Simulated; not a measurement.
This script for vertical energies of changing the electron count of AsGeH5O, SMILES O[AsH][GeH3] with the program through its Python package holds a mistake.

Contents of `asgeh5o.xyz`:
```text
8

O    -1.32970    0.52600   -1.29980
As   -0.48850    1.36720    0.08170
Ge    0.61120   -0.66860    0.63230
H    -2.11320    0.18970   -0.90010
H     0.68910    1.81940   -0.86410
H     1.80750   -0.34790    1.62180
H     1.23440   -1.31660   -0.63990
H    -0.31880   -1.62630    1.31240
```

The script, `run_ip.py`:
```python
"""Vertical ionisation energy and electron affinity of AsGeH5O."""

import dft


def energy_of(molecule, charge=0, unpaired=0):
    calc = molecule.basis(gaussian="def2-SVPD").functional("hf")
    if charge:
        calc = calc.charge(charge)
    if unpaired:
        calc = calc.spin("collinear", total=unpaired)
    return calc.run(threads=1, pin="off").report["free_energy_ev"]

mol = dft.Crystal.molecule_from_extxyz("asgeh5o.xyz")

# total-energy differences at one geometry
parent = energy_of(mol, 0, 0)
cation = energy_of(mol, 1, 1)
print(f"E(N)   = {parent:.5f} eV")
print(f"E(N-1) = {cation:.5f} eV  (1 unpaired)")
print(f"vertical ionisation energy {cation - parent:.3f} eV")
anion = energy_of(mol, -1, 1)
print(f"E(N+1) = {anion:.5f} eV  (1 unpaired)")
print(f"vertical electron affinity {parent - anion:.3f} eV" + ("" if anion < parent else " (unbound in this basis)"))
print(f"fundamental gap IP - EA = {cation + anion - 2 * parent:.3f} eV")
```

```console
$ python run_ip.py
Traceback (most recent call last):
  File "run_ip.py", line 17, in <module>
    parent = energy_of(mol, 0, 0)
  File "run_ip.py", line 7, in energy_of
    calc = molecule.basis(gaussian="def2-SVPD").functional("hf")
           ^^^^^^^^^^^^^^
AttributeError: 'Crystal' object has no attribute 'basis'
$ echo $?
1
```

Find the fault and give the corrected script.

The fault: settings are called on the crystal, without .calculation(). The correction:

```diff
--- before
+++ after
@@ -6,3 +6,3 @@
 def energy_of(molecule, charge=0, unpaired=0):
-    calc = molecule.basis(gaussian="def2-SVPD").functional("hf")
+    calc = molecule.calculation().basis(gaussian="def2-SVPD").functional("hf")
     if charge:
```

The mended script runs so:

Running `python run_ip.py` prints:
```text
E(N)   = -119369.09807 eV
E(N-1) = -119360.53754 eV  (1 unpaired)
vertical ionisation energy 8.561 eV
E(N+1) = -119367.68835 eV  (1 unpaired)
vertical electron affinity -1.410 eV (unbound in this basis)
fundamental gap IP - EA = 9.970 eV
```

Reading the output:
- Total energies depend on the basis set; only differences at equal settings carry meaning.
- The geometry is a force-field or estimated start, not a minimum of this method, and the basis set is short of its limit. All parts are taken at fixed geometry, without zero-point energy. At an unrelaxed start these energies can be a whole eV from those at the minimum, and a small affinity can change sign.
- Hartree-Fock leaves correlation out, so bond, atomisation and ionisation energies come out well too low.
- A negative electron affinity means that the anion is unbound here; its size hangs on the basis and tends to about zero as the basis grows, and so does its part in any gap built on it.
- It ran for 47 s on 1 thread of Intel(R) Xeon(R) Processor @ 2.30GHz, on a shared host, peak memory 0.6 GiB.
